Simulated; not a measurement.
# ZnRe4: one candidate of a structure search, part 2 of 2

Where does this trial cell of ZnRe4 go when cell and atoms are let free?

DFT PBE, scalar-relativistic, plane waves, PAW.

**4. Spin check on a coarse mesh**

Contents of input.yaml:

```yaml
crystal:
  lattice:
    - [4.9478228169, 0.0, 0.0]
    - [0.0, 4.9478228169, 0.0]
    - [0.0, 0.0, 4.7162994614]
  atoms:
    - { symbol: Zn, position: [0.0, 0.0, 0.0] }
    - { symbol: Re, position: [0.0, 0.5, 0.0], spin: 1.0 }
    - { symbol: Re, position: [0.5, 0.0, 0.0], spin: 1.0 }
    - { symbol: Re, position: [0.5, 0.5, 0.5], spin: 1.0 }
    - { symbol: Re, position: [0.5, 0.5, 0.0], spin: 1.0 }
basis:
  ecutwfc: 420
kpoints:
  mp_grid: { grid: [4, 4, 4] }
hamiltonian:
  xc: pbe
scf:
  occupations: { method: gaussian, width: 0.1 }
  lower_state_search: "off"
output:
  forces: true
  stress: true
  eigenvalues: true
  populations: true
magnetization:
  spin_polarized: true
```

On the command line:

```
$ dft run input.yaml --threads 1 --pin off --max-ram 2560MiB --backend cpu --events-out ev --progress --plain --runs-dir out
```

Log, cut to the lines that bear on the results:

```text
[...]
SCF converged after 22 iterations
an eigenvalue changed by more than its tolerance at an iteration that met the thresholds in force, so the SCF went on 1 time: the last check found none over its tolerance
Magnetization: 2.3048 μB (37.1524 up, 34.8476 down)
Absolute magnetization: 2.5069 μB (∫|ρ↑−ρ↓|, with the PAW one-centre terms)
Spin contamination: 0.0238 ħ² per cell (⟨S²⟩ above its minimum at these occupations)
Per-site moments (μB) at R_I (Å): [(0.02069386230327541, 1.020488455985625), (0.49521886270816334, 1.020488455985625), (0.4952188627081636, 1.020488455985625), (0.6712600852759982, 0.9727367639137501), (-0.0620691694166065, 0.9727367639137501)]
Free energy (F): -46779.944438 eV
[...]
E sigma→0 (E₀):  -46779.935955 eV
Entropy (-TS):   -0.016966 eV (-3.393 meV/atom)
Fermi energy:    12.024047 eV
[...]
--- Forces (eV/Å), atoms counted from 1 ---
  atom   1  Zn    -0.00000000    -0.00000000     0.00000000
  atom   2  Re     0.00000000     0.00000000     0.00000000
  atom   3  Re    -0.00000000     0.00000000     0.00000000
  atom   4  Re     0.00000000     0.00000000     0.00000000
  atom   5  Re     0.00000000     0.00000000     0.00000000
[...]
--- Stress (GPa, compression-positive) ---
        0.756971       0.000000       0.000000
        0.000000       0.756971       0.000000
        0.000000       0.000000       1.558751
  P = ⅓ Tr σ = 1.0242 GPa (10.242 kbar)
--- Band table (eV; the first three rows and the last of 36) ---
[...]
--- Löwdin populations: 5 sites ---
  site symbol       q [e]    m [muB]
     0     Zn     11.0065     0.0130
     1     Re     15.1741     0.6910
     2     Re     15.1741     0.6910
     3     Re     14.8628     1.0123
     4     Re     15.0194    -0.0835
  spilling = 0.010599 (of n_electrons = 72.000000)
```

Wall time 18 s (1 thread of AMD EPYC 7B13 (Zen 3), shared host); peak memory 0.52 GiB.

Site by site:

```tsv
atom	moment in the atom's sphere (μB)	Löwdin electrons
Zn1	0.02	11.01
Re2	0.50	15.17
Re3	0.50	15.17
Re4	0.67	14.86
Re5	-0.06	15.02
```

The Löwdin counts miss 0.76 of the 72 electrons, which the atomic orbitals do not span, so they are no charges.

The same cell is solved with trial moments on Re. The largest site moment that stays is 0.67 μB and the cell's total 2.30 μB. The workflow keeps spin only above 0.25 μB on a site, so spin is kept from here on.

**5. Relaxation on the finer mesh**

The end of the coarse run is made exact in the group found at a tolerance of 0.06 Å and reduced to its primitive cell.

Contents of input.yaml:

```yaml
crystal:
  lattice:
    - [4.9478228169, 0.0, 0.0]
    - [0.0, 4.9478228169, 0.0]
    - [0.0, 0.0, 4.7162994614]
  atoms:
    - { symbol: Zn, position: [0.0, 0.0, 0.0] }
    - { symbol: Re, position: [0.0, 0.5, 0.0], spin: 0.54 }
    - { symbol: Re, position: [0.5, 0.0, 0.0], spin: 0.54 }
    - { symbol: Re, position: [0.5, 0.5, 0.5], spin: 0.74 }
    - { symbol: Re, position: [0.5, 0.5, 0.0] }
basis:
  ecutwfc: 420
kpoints:
  mp_grid: { grid: [8, 8, 8] }
hamiltonian:
  xc: pbe
scf:
  occupations: { method: gaussian, width: 0.1 }
output:
  forces: true
  stress: true
  eigenvalues: true
  populations: true
  write_density: true
  write_potential: true
  elf: true
  volumetric_format: npy
magnetization:
  spin_polarized: true
relax:
  adjacent_minimum: "off"
  f_tol: 0.01
  max_steps: 80
  cell: { stress_tol: 0.05 }
```

On the command line:

```
$ dft run input.yaml --threads 1 --pin off --max-ram 2560MiB --backend cpu --events-out ev --progress --plain --runs-dir out
```

Log, cut to the lines that bear on the results:

```text
Warning: RAYON_NUM_THREADS=1 ignored (pool sized by the plan → 1); use --threads N
[...]
[... 4 set-up lines as earlier in the session ...]
[...]
Crystal: 5 atoms, lattice volume = 115.459 Å³
Basis set: ecut = 420 eV, 2251 PW (Γ), exchange–correlation on 72×72×64 points (8 copies of the dense FFT grid, shifted against one another)
Bands: 45, of which v1, the nominal top of the filled ones, is band 36 counted from 1 (35 counted from 0)
[... 1 set-up line as earlier in the session ...]
Space group: P4/mmm (ITA 123), of the structure as read, at distance tolerance 4.9e-5 Å
Magnetic group: BNS 123.339 (UNI 999), of the structure as read, at distance tolerance 4.9e-5 Å
k-points: 75 of 512
[...]
Starting moments: Σ|m| = 1.82 μB on 3 of 5 sites
[...]
--- Band table (eV; the first three rows and the last of 150) ---
[...]
--- Relaxed structure (3 steps of the walk, 3 accepted, 1 SCFs on fresh bases) ---
  F+E_penalty+E_count = -46779.86791336 eV   max|allowed force component| = 1.049e-29 eV/Å   (the final SCF, on the basis selected at the relaxed cell)
  cell:  # Å, volume = 116.1083 Å³
    - [4.955104354406586, 2.935413812226504e-34, 0.0]
    - [9.78471270742168e-35, 4.955104354406586, 0.0]
    - [0.0, 0.0, 4.728873134155466]
  atoms:
    - { symbol: Zn, position: [2.4373137420958664e-36, -2.432799758169575e-37, 0.0] }
    - { symbol: Re, position: [2.4218711655059227e-36, 0.5, 0.0] }
    - { symbol: Re, position: [0.5, -2.4446786632387843e-37, 0.0] }
    - { symbol: Re, position: [0.5, 0.5, 0.49999999999999994] }
    - { symbol: Re, position: [0.5, 0.5, 0.0] }
--- Löwdin populations: 5 sites ---
  site symbol       q [e]    m [muB]
     0     Zn     11.0095     0.0075
     1     Re     15.1673     0.7358
     2     Re     15.1673     0.7358
     3     Re     14.8582     1.1021
     4     Re     15.0086    -0.1244
  spilling = 0.010959 (of n_electrons = 72.000000)
```

It took 3 min on 1 thread of AMD EPYC 7B13 (Zen 3), shared host; peak memory 0.87 GiB.

Step by step:

```
step  energy from step 1 (eV/cell)  largest force component (eV/Å)  pressure (GPa)  volume (Å³)
   1                        0.0000                          0.0000            0.74       115.46
   2                       -0.0001                          0.0000           -0.53       116.58
   3                       -0.0012                          0.0000           -0.01       116.11
   4                       -0.0016                          0.0000           -0.01       116.11
```

Step 1 is the start. Step 4 repeats the geometry before it on a plane-wave basis chosen anew for that cell, so its energy need not be comparable with the rows above.

|  | before | after | change |
| --- | --- | --- | --- |
| a (Å) | 4.948 | 4.955 | +0.1 % |
| b (Å) | 4.948 | 4.955 | +0.1 % |
| c (Å) | 4.716 | 4.729 | +0.3 % |
| volume (Å³/atom) | 23.09 | 23.22 | +0.6 % |
| shortest distance (Å) | 2.358 | 2.364 | +0.3 % |
| space group (0.01 Å) | P4/mmm | P4/mmm | same |

Forces and stress were held to the start's 16 operations: a distortion of lower symmetry was not tested.

Site by site:

```tsv
atom	moment in the atom's sphere (μB)	Löwdin electrons
Zn1	0.02	11.01
Re2	0.53	15.17
Re3	0.53	15.17
Re4	0.73	14.86
Re5	-0.08	15.01
```

The Löwdin counts miss 0.79 of the 72 electrons, which the atomic orbitals do not span, so they are no charges.

Density in a lattice plane of the grid's cell (edges 4.96 and 4.96 Å, at 0.000 of the third edge), which holds Zn and Re.

Ten even steps from ' ' (0.24 e/Å³) to '@' (45.56 e/Å³):
```
++--..              ..........              ..--
..                      ..                      
                                                
                                                
                                                
                                                
                                                
....                  ......                  ..
......              ..........              ....
......              ..........              ....
......              ..........              ....
....                  ......                  ..
                                                
                                                
                                                
                                                
                                                
..                      ..                      
++--..              ..........              ..--
@@**..              ..........              ..**
```
Columns run along the first of these edges and rows up along the second, over one cell in 24 and 20 even steps from the bottom left corner. Atoms in the plane (fractional): Zn at (0.00, 1.00), Re at (0.00, 0.50), Re at (0.50, 1.00), Re at (0.50, 0.50).

ELF in the same plane.

Ten even steps from ' ' (0.00) to '@' (0.75):
```
      ..--======++%%@@%%##%%@@%%++======--..    
    ..::--====----++%%@@@@@@%%++----====--::..  
::::::----====--::--++##%%##++--::--====----::::
==----====++++====--====++====--====++++====----
==========++++++++++==++++++==++++++++++========
====------==++++==--====++====--==++++==------==
####++----==++==----++##%%##++----==++==----++##
@@@@%%**========--++%%@@@@@@%%++--========**%%@@
**%%@@%%**==++==++%%@@%%##%%@@%%++==++==**%%@@%%
--**@@@@##++++++**@@@@**==**@@@@**++++++##@@@@**
**%%@@%%**==++==++%%@@%%##%%@@%%++==++==**%%@@%%
@@@@%%**========--++%%@@@@@@%%++--========**%%@@
####++----==++==----++##%%##++----==++==----++##
====------==++++==--====++====--==++++==------==
==========++++++++++==++++++==++++++++++========
==----====++++====--====++====--====++++====----
::::::----====--::--++##%%##++--::--====----::::
    ..::--====----++%%@@@@@@%%++----====--::..  
      ..--======++%%@@%%##%%@@%%++======--..    
      ..--======**@@%%**--**%%@@**======--..    
```
Columns run along the first of these edges and rows up along the second, over one cell in 24 and 20 even steps from the bottom left corner. Atoms in the plane (fractional): Zn at (0.00, 1.00), Re at (0.00, 0.50), Re at (0.50, 1.00), Re at (0.50, 0.50).

Both are smooth fields of the valence electrons: close to the nuclei they are not physical.

Spin density (up less down) in a lattice plane of the grid's cell (edges 4.96 and 4.96 Å, at 0.000 of the third edge), which holds Zn and Re.

Values in e/Å³, 12 rows by 12 columns:
```
 0.02  0.00  0.00  0.00  0.02  0.06  0.05  0.06  0.02  0.00  0.00  0.00
 0.00  0.00  0.00  0.00  0.01  0.02  0.01  0.02  0.01  0.00  0.00  0.00
 0.00  0.00  0.00  0.00  0.00  0.00  0.00  0.00  0.00  0.00  0.00  0.00
 0.01  0.02  0.01  0.00 -0.01 -0.01 -0.01 -0.01 -0.01  0.00  0.01  0.02
 0.06  0.06  0.02  0.00 -0.01 -0.02 -0.02 -0.02 -0.01  0.00  0.02  0.06
 0.11  0.05  0.01  0.00 -0.01 -0.02 -0.02 -0.02 -0.01  0.00  0.01  0.05
 0.06  0.06  0.02  0.00 -0.01 -0.02 -0.02 -0.02 -0.01  0.00  0.02  0.06
 0.01  0.02  0.01  0.00 -0.01 -0.01 -0.01 -0.01 -0.01  0.00  0.01  0.02
 0.00  0.00  0.00  0.00  0.00  0.00  0.00  0.00  0.00  0.00  0.00  0.00
 0.00  0.00  0.00  0.00  0.01  0.02  0.01  0.02  0.01  0.00  0.00  0.00
 0.02  0.00  0.00  0.00  0.02  0.06  0.05  0.06  0.02  0.00  0.00  0.00
 0.13  0.02  0.00  0.00  0.01  0.06  0.11  0.06  0.01  0.00  0.00  0.02
```
Columns run along the first of these edges and rows up along the second, over one cell in 12 and 12 even steps from the bottom left corner. Atoms in the plane (fractional): Zn at (0.00, 1.00), Re at (0.00, 0.50), Re at (0.50, 1.00), Re at (0.50, 0.50).

The highest ELF values outside the cores: 0.51 between the atoms, 1.7 Å from Re.

**6. Results**

This closing draws on all 2 parts. Changes of volume or cell count from the first structure of part 1.

```
                              quantity                                                                      value
symmetry at the end (tolerance 0.05 Å)                                               space group P4/mmm (No. 123)
                     conventional cell  a = 4.955 Å, b = 4.955 Å, c = 4.729 Å, α = 90.00°, β = 90.00°, γ = 90.00°
                                volume                                                              23.22 Å³/atom
              energy over the elements                                                              +2.30 eV/atom
                       gap on the mesh                                                               none (metal)
                          total moment                                                               2.42 μB/cell
```

**Reading.** The space group P4/mmm (No. 123) is kept, and the volume per atom grows by 38.2 % from the first guess. With a positive formation energy it can't be a ground state. No finished test with a distortion of lower symmetry is shown, so the end may be a saddle point. The runs treat Re without spin-orbit coupling. Other magnetic orders were not searched.
